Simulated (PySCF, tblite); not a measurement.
# C₆H₁₁O+: dynamics, then NMR shifts on frames

How do NMR shifts of C₆H₁₁O+ (`C=C[CH+]COCC`) change as the atoms move?

The runs use tblite 0.8.0 and PySCF 2.14.0, with density-fitted response routines of our own; the level of theory stands in each step. All values are computed, except where a source is named. Atoms count from 0, in the outputs and in this text.

**1. The starting structure**

18 atoms, charge 1, multiplicity 1; geometry from: GFN2-xTB.

Bonds of the start (Å): C0–C1 1.36, C1–C2 1.40, C2–C3 1.45, C3–O4 1.37, O4–C5 1.43, C5–C6 1.52, C0–H7 1.08, C0–H8 1.08, C1–H9 1.08, C2–H10 1.08, C3–H11 1.11, C3–H12 1.11, C5–H13 1.10, C5–H14 1.10, C6–H15 1.09, C6–H16 1.09, C6–H17 1.09.

**2. A short Langevin run with GFN2-xTB**

Job settings and geometry (Å):

```
{"job": {"kind": "md", "xc": "GFN2-xTB", "basis": "xTB", "temperature": 600, "steps": 2000, "every": 50, "frames": 5}, "charge": 1, "multiplicity": 1}
C     -1.940670     1.324050     0.300883
C     -2.538893     0.128703     0.034276
C     -1.866901    -1.003291    -0.432451
C     -0.455068    -1.168732    -0.726704
O      0.370102    -0.097317    -0.504814
C      1.755302    -0.273310    -0.820979
C      2.522116     0.900122    -0.239211
H     -2.523402     2.160620     0.656183
H     -0.879772     1.468603     0.165830
H     -3.606872     0.028403     0.185651
H     -2.458041    -1.895424    -0.607686
H     -0.401184    -1.527677    -1.780770
H     -0.121981    -2.073620    -0.167571
H      2.116050    -1.218117    -0.397915
H      1.874563    -0.307137    -1.911242
H      2.400413     0.936014     0.839900
H      2.168380     1.834572    -0.665666
H      3.577098     0.789855    -0.468891
```

Method: GFN2-xTB Langevin dynamics, gas phase.

Command:

```console
OMP_NUM_THREADS=1 python probes_run.py task.json out
```

One launch serves the whole session: the jobs run in the order shown.

Standard output:

```text
t/fs     T/K      E/eV
    0.0   508.9   -598.37836
   25.0   268.7   -597.56287
   50.0   354.8   -597.63266
   75.0   356.6   -597.71641
  100.0   312.2   -597.55922
  125.0   379.2   -597.72056
  150.0   377.7   -597.77767
  175.0   417.6   -597.78443
  200.0   442.1   -597.54665
  225.0   477.1   -597.49585
  250.0   537.6   -597.31781
  275.0   359.6   -596.92315
  300.0   604.1   -597.24113
  325.0   706.3   -597.17273
  350.0   702.3   -597.16249
  375.0   614.3   -596.97875
  400.0   884.6   -597.20182
  425.0   609.2   -596.84137
  450.0   549.3   -596.88025
  475.0   722.1   -597.01159
  500.0   586.4   -596.89282
  525.0   752.7   -597.38506
  550.0   683.5   -596.99479
  575.0   535.8   -597.04380
  600.0   462.7   -596.96727
  625.0   627.3   -597.27334
  650.0   587.9   -597.34419
  675.0   369.9   -596.83613
  700.0   524.8   -597.05202
  725.0   563.5   -597.08507
  750.0   622.6   -597.38789
  775.0   589.6   -597.35090
  800.0   585.6   -597.35033
  825.0   549.8   -597.64297
  850.0   486.4   -597.25679
  875.0   478.0   -597.29384
  900.0   496.7   -597.33196
  925.0   530.1   -597.21261
  950.0   939.4   -598.16485
  975.0   879.7   -598.34421
 1000.0   617.6   -597.97921
```

Distance from the start (root mean square after alignment): 0 fs 0.00 Å, 200 fs 0.68 Å, 400 fs 1.28 Å, 600 fs 1.08 Å, 800 fs 0.61 Å, 1000 fs 1.60 Å.

Positions (Å) and forces (eV/Å) at 1000 fs:

```xyz
18

C    -0.149   -1.170    0.884   -2.799   -1.974    1.378
C    -1.415   -1.666    0.132    0.046    0.779   -1.080
C    -1.149   -1.555   -1.191   -1.183   -0.068    1.252
C     0.130   -0.911   -1.463   -0.024    2.695    1.587
O     0.484   -0.419   -0.032    1.580   -0.187   -2.915
C     1.926   -0.281    0.198   -0.987    1.518    0.049
C     2.718   -0.019   -1.046   -0.229   -1.255   -0.871
H     0.405   -2.055    1.252   -0.068    0.228   -0.026
H    -0.415   -0.510    1.699   -0.153   -0.011    0.586
H    -2.396   -1.816    0.622    1.154   -0.411   -0.464
H    -1.695   -1.792   -2.084   -0.554   -0.231    0.325
H     0.051    0.197   -1.829    0.117   -2.252   -0.782
H     0.864   -1.601   -1.836    0.326    0.174   -0.451
H     1.843    0.710    0.623    0.761    0.357    1.149
H     2.215   -0.987    0.947    0.578   -0.710   -0.008
H     2.478    1.040   -1.255    1.038   -0.973   -0.836
H     2.629   -0.774   -1.878   -0.989    1.129    0.333
H     3.711   -0.353   -0.868    1.384    1.192    0.773
```

**3. Nuclear shieldings: 250 fs, PBE0/pcSseg-1**

Job settings and geometry (Å):

```
{"job": {"kind": "nmr", "xc": "PBE0", "basis": "pcSseg-1", "pop": false}, "charge": 1, "multiplicity": 1}
C     -1.735300     0.142000     1.323600
C     -2.496500    -0.308600     0.316100
C     -1.888200    -1.388400    -0.545600
C     -0.517900    -1.416200    -0.925500
O      0.389200    -0.603400    -0.311500
C      1.729200    -0.417700    -0.914000
C      1.935600     1.011700    -1.296900
H     -2.349900     0.770500     1.922300
H     -0.658700    -0.026800     1.398300
H     -3.555500    -0.189100     0.100300
H     -2.517700    -2.208600    -1.007300
H     -0.670100    -1.280900    -1.995500
H     -0.116400    -2.432200    -1.025000
H      2.434700    -0.871400    -0.218300
H      1.742600    -1.191600    -1.722600
H      1.337800     1.609500    -0.538200
H      1.411500     1.187000    -2.270500
H      3.021100     1.223700    -1.229600
```

With the program's defaults for keys left out, this is: GIAO PBE0/pcSseg-1 NMR shielding, non-relativistic, gas phase.

Standard output:

```text
coarse grid: 14424 points
cycle   1  E = -309.5582077026  dE =  9.735e-01  |g| = 5.925e-01  |ddm| = 3.543e+00
cycle   2  E = -308.9127011449  dE =  6.455e-01  |g| = 1.744e+00  |ddm| = 1.715e+00
cycle   3  E = -309.6214090917  dE = -7.087e-01  |g| = 2.287e-01  |ddm| = 1.465e+00
cycle   4  E = -309.6331732987  dE = -1.176e-02  |g| = 9.927e-02  |ddm| = 3.014e-01
cycle   5  E = -309.6355553233  dE = -2.382e-03  |g| = 3.908e-02  |ddm| = 1.046e-01
cycle   6  E = -309.6359302107  dE = -3.749e-04  |g| = 1.112e-02  |ddm| = 3.702e-02
cycle   7  E = -309.6359611528  dE = -3.094e-05  |g| = 2.206e-03  |ddm| = 8.711e-03
cycle   8  E = -309.6359622125  dE = -1.060e-06  |g| = 8.421e-04  |ddm| = 2.158e-03
final grid: 137552 points
cycle   9  E = -309.6898988419  dE = -2.598e-05  |g| = 1.126e-02  |ddm| = 2.539e-02
cycle  10  E = -309.6898678182  dE =  3.102e-05  |g| = 1.725e-02  |ddm| = 1.815e-02
cycle  11  E = -309.6899242531  dE = -5.643e-05  |g| = 2.284e-03  |ddm| = 1.216e-02
cycle  12  E = -309.6899254129  dE = -1.160e-06  |g| = 2.512e-04  |ddm| = 2.023e-03
cycle  13  E = -309.6899254208  dE = -7.842e-09  |g| = 1.937e-04  |ddm| = 3.712e-04
cycle  14  E = -309.6899254312  dE = -1.048e-08  |g| = 2.519e-05  |ddm| = 1.623e-04
cycle  15  E = -309.6899254314  dE = -1.404e-10  |g| = 1.043e-05  |ddm| = 2.733e-05
converged SCF energy = -309.6899254314

GIAO shielding tensors (ppm)
atom      isotropic    diamagn.    paramagn.     s11        s22        s33       span
  0 C        6.909     254.215    -247.307   -130.280    -26.634    177.640    307.920
  1 C       27.788     258.771    -230.983    -78.148      8.561    152.952    231.100
  2 C      -77.644     262.869    -340.513   -277.766    -92.859    137.694    415.460
  3 C       90.386     248.271    -157.885     49.005     93.108    129.046     80.041
  4 O      218.300     406.690    -188.390    116.718    217.342    320.841    204.123
  5 C      102.884     246.670    -143.787     61.684     78.805    168.162    106.477
  6 C      164.664     251.585     -86.920    142.667    167.240    184.086     41.419
  7 H       22.904      27.876      -4.972     17.838     23.485     27.390      9.552
  8 H       20.768      30.872     -10.105     14.530     20.268     27.505     12.975
  9 H       22.923      28.088      -5.165     21.112     22.039     25.619      4.508
 10 H       20.152      26.899      -6.748     13.049     22.056     25.350     12.300
 11 H       25.860      29.341      -3.481     22.359     24.858     30.363      8.004
 12 H       24.873      27.950      -3.077     20.379     23.623     30.617     10.238
 13 H       26.641      30.305      -3.664     22.676     26.182     31.066      8.390
 14 H       27.317      29.619      -2.301     23.816     27.189     30.948      7.132
 15 H       28.798      30.802      -2.005     24.536     28.514     33.343      8.806
 16 H       28.655      28.817      -0.162     24.724     27.368     33.873      9.149
 17 H       28.778      26.720       2.058     24.653     25.810     35.871     11.217
```

Wall time 24 s (1 thread of Arm Neoverse V1, shared host); peak memory 0.79 GiB.

Shifts follow as δ = σ(reference) − σ, with reference shieldings (ppm) from runs at the same level and on the same kind of geometry: ¹H TMS 31.72, ¹³C TMS 186.9, ¹⁷O H2O 336.1. The references are single molecules in the gas phase, so shifts against H2O, NH3, PH3, H3PO4 or CFCl3 are not on the usual liquid scales and can be off by tens of ppm. Each atom is listed at this fixed geometry, with no averaging over motion; a spectrum would average atoms that exchange fast.

| atoms | environment | σ (ppm) | δ (ppm) |
| --- | --- | --- | --- |
| C2 | carbocation centre | -77.6 | 264.6 |
| C0 | terminal =CH2 carbon | 6.9 | 180.0 |
| C1 | alkene CH | 27.8 | 159.1 |
| C3 | sp3 CH2 bonded to O | 90.4 | 96.5 |
| C5 | sp3 CH2 bonded to O | 102.9 | 84.0 |
| C6 | methyl carbon | 164.7 | 22.3 |
| H10 | hydrogen on a carbocation centre | 20.15 | 11.57 |
| H8 | hydrogen on a terminal =CH2 carbon | 20.77 | 10.95 |
| H7 | hydrogen on a terminal =CH2 carbon | 22.90 | 8.81 |
| H9 | hydrogen on an alkene CH | 22.92 | 8.79 |
| H12 | hydrogen on an sp3 CH2 bonded to O | 24.87 | 6.84 |
| H11 | hydrogen on an sp3 CH2 bonded to O | 25.86 | 5.86 |
| H13 | hydrogen on an sp3 CH2 bonded to O | 26.64 | 5.08 |
| H14 | hydrogen on an sp3 CH2 bonded to O | 27.32 | 4.40 |
| H16 | hydrogen on a methyl carbon | 28.66 | 3.06 |
| H17 | hydrogen on a methyl carbon | 28.78 | 2.94 |
| H15 | hydrogen on a methyl carbon | 28.80 | 2.92 |
| O4 | ether oxygen | 218.3 | 117.8 |

**4. Nuclear shieldings: 425 fs, PBE0/pcSseg-1**

Job settings and geometry (Å):

```
{"job": {"kind": "nmr", "xc": "PBE0", "basis": "pcSseg-1", "pop": false}, "charge": 1, "multiplicity": 1}
C     -0.821500    -1.227400     1.693000
C     -1.656900    -1.210100     0.697900
C     -1.233300    -1.372000    -0.588200
C      0.102900    -1.255700    -1.114300
O      1.033600    -0.777100    -0.192600
C      2.225000    -0.200800    -0.677400
C      2.008400     1.122000    -1.300600
H     -1.079100    -0.935100     2.712000
H      0.166600    -1.550900     1.474600
H     -2.717900    -0.702200     0.863300
H     -1.961500    -1.519600    -1.489000
H      0.149700    -0.970900    -2.196300
H      0.149900    -2.390500    -1.403700
H      2.871500    -0.176300     0.152700
H      2.577900    -0.877100    -1.479600
H      1.245300     1.514300    -0.706900
H      2.085500     1.325000    -2.352800
H      2.719500     1.839400    -0.942700
```

Method: GIAO PBE0/pcSseg-1 NMR shielding, non-relativistic, gas phase.

Standard output:

```text
coarse grid: 14424 points
cycle   1  E = -309.5377829986  dE =  1.271e+00  |g| = 5.886e-01  |ddm| = 3.618e+00
cycle   2  E = -309.3454127553  dE =  1.924e-01  |g| = 1.108e+00  |ddm| = 1.324e+00
cycle   3  E = -309.6076801599  dE = -2.623e-01  |g| = 1.705e-01  |ddm| = 9.852e-01
cycle   4  E = -309.6138780943  dE = -6.198e-03  |g| = 5.056e-02  |ddm| = 1.780e-01
cycle   5  E = -309.6144996363  dE = -6.215e-04  |g| = 1.455e-02  |ddm| = 5.111e-02
cycle   6  E = -309.6145478744  dE = -4.824e-05  |g| = 4.944e-03  |ddm| = 1.579e-02
cycle   7  E = -309.6145541494  dE = -6.275e-06  |g| = 1.051e-03  |ddm| = 4.661e-03
final grid: 137552 points
cycle   8  E = -309.6678817210  dE = -3.296e-05  |g| = 1.077e-02  |ddm| = 2.682e-02
cycle   9  E = -309.6678578505  dE =  2.387e-05  |g| = 1.580e-02  |ddm| = 1.632e-02
cycle  10  E = -309.6679045807  dE = -4.673e-05  |g| = 2.021e-03  |ddm| = 1.056e-02
cycle  11  E = -309.6679054842  dE = -9.035e-07  |g| = 2.009e-04  |ddm| = 1.766e-03
cycle  12  E = -309.6679054889  dE = -4.672e-09  |g| = 1.630e-04  |ddm| = 3.299e-04
cycle  13  E = -309.6679054960  dE = -7.142e-09  |g| = 2.507e-05  |ddm| = 1.391e-04
cycle  14  E = -309.6679054962  dE = -1.442e-10  |g| = 6.895e-06  |ddm| = 2.732e-05
converged SCF energy = -309.6679054962

GIAO shielding tensors (ppm)
atom      isotropic    diamagn.    paramagn.     s11        s22        s33       span
  0 C       -9.610     259.628    -269.238   -145.540    -55.774    172.485    318.026
  1 C       50.752     261.330    -210.578    -37.428     33.763    155.923    193.351
  2 C      -51.924     262.105    -314.029   -201.825    -92.209    138.263    340.088
  3 C       91.455     249.416    -157.961     38.939    100.027    135.400     96.460
  4 O      225.912     404.784    -178.872    157.625    200.376    319.735    162.109
  5 C      121.018     240.335    -119.317     80.186    103.136    179.732     99.545
  6 C      182.515     252.136     -69.621    157.854    176.672    213.019     55.166
  7 H       22.267      28.787      -6.520     17.132     24.129     25.540      8.408
  8 H       22.032      33.181     -11.148     14.540     21.976     29.581     15.041
  9 H       22.418      26.077      -3.659     19.919     22.727     24.609      4.690
 10 H       21.134      27.000      -5.865     16.873     20.512     26.019      9.146
 11 H       24.436      29.395      -4.959     20.446     24.220     28.642      8.196
 12 H       24.814      23.833       0.981     21.572     23.546     29.324      7.752
 13 H       28.003      29.444      -1.441     22.051     28.367     33.592     11.542
 14 H       27.293      26.967       0.326     22.313     27.534     32.033      9.720
 15 H       31.856      35.619      -3.763     26.981     31.510     37.078     10.097
 16 H       29.937      29.907       0.030     25.295     27.504     37.012     11.716
 17 H       30.478      28.986       1.492     25.806     27.648     37.981     12.175
```

Wall time 24 s (1 thread of Arm Neoverse V1, shared host); peak memory 0.8 GiB.

Key values: δ C2 238.8, C0 196.5, C1 136.2, C3 95.5, H10 10.58, H8 9.68 ppm.

(Part 1 of 2 ends here.)
